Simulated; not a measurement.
# BiB2N: the cost of one run

Method: reference: DFT, HSE06, plane waves, PAW.

1 further run of the same task is left out (it didn't finish).

### Step 1. The system as given

It takes space group R3m (No. 160, trigonal). Conventional cell: a = 3.362 Å, b = 3.362 Å, c = 16.461 Å, α = 90.00°, β = 90.00°, γ = 120.00°. Around N (site symmetry 3m) lie 1 B at 1.50 Å. Bi (site symmetry 3m) has 4 B at 2.26 to 2.37 Å as nearest neighbours. B (site symmetry 3m) is surrounded by 3 N at 2.00 Å and 1 Bi at 2.37 Å. B (site symmetry 3m) has 1 N at 1.50 Å as nearest neighbours.

Structure file:

```cif
data_structure
_symmetry_space_group_name_H-M 'P 1'
_symmetry_Int_Tables_number 1
_cell_length_a 5.8201
_cell_length_b 5.8201
_cell_length_c 5.8201
_cell_angle_alpha 33.575
_cell_angle_beta 33.575
_cell_angle_gamma 33.575
_cell_volume 53.71
loop_
_atom_site_label
_atom_site_type_symbol
_atom_site_fract_x
_atom_site_fract_y
_atom_site_fract_z
_atom_site_occupancy
N1 N 0.00660 0.00660 0.00660 1
Bi1 Bi 0.50087 0.50087 0.50087 1
B1 B 0.64504 0.64504 0.64504 1
B2 B 0.09749 0.09749 0.09749 1
```

### Step 2. The reference run

Contents of input.yaml:

```yaml
crystal:
  lattice:
    - [1.680985949, 0.9705176901, 5.4868494906]
    - [-1.680985949, 0.9705176901, 5.4868494906]
    - [0.0, -1.9410353803, 5.4868494906]
  atoms:
    - { symbol: "N", position: [0.0065991804, 0.0065991804, 0.0065991804] }
    - { symbol: Bi, position: [0.5008677135, 0.5008677135, 0.5008677135] }
    - { symbol: B, position: [0.6450402926, 0.6450402926, 0.6450402926] }
    - { symbol: B, position: [0.0974928135, 0.0974928135, 0.0974928135] }
kpoints:
  mp_grid: { grid: [4, 4, 4] }
hamiltonian:
  xc: hse06
scf:
  occupations: { method: fermi_dirac, width: 0.02 }
  n_extra_bands: 5
output:
  forces: true
  stress: true
  eigenvalues: true
```

Command:

```sh
> dft run input.yaml --threads 4 --pin off --max-ram 3686MiB --backend cpu --events-out ev --progress --plain --runs-dir out
```

What time and memory should one allow on 4 threads of Arm Neoverse V1, shared host?

About 12 s, with a peak of 0.9 GiB.
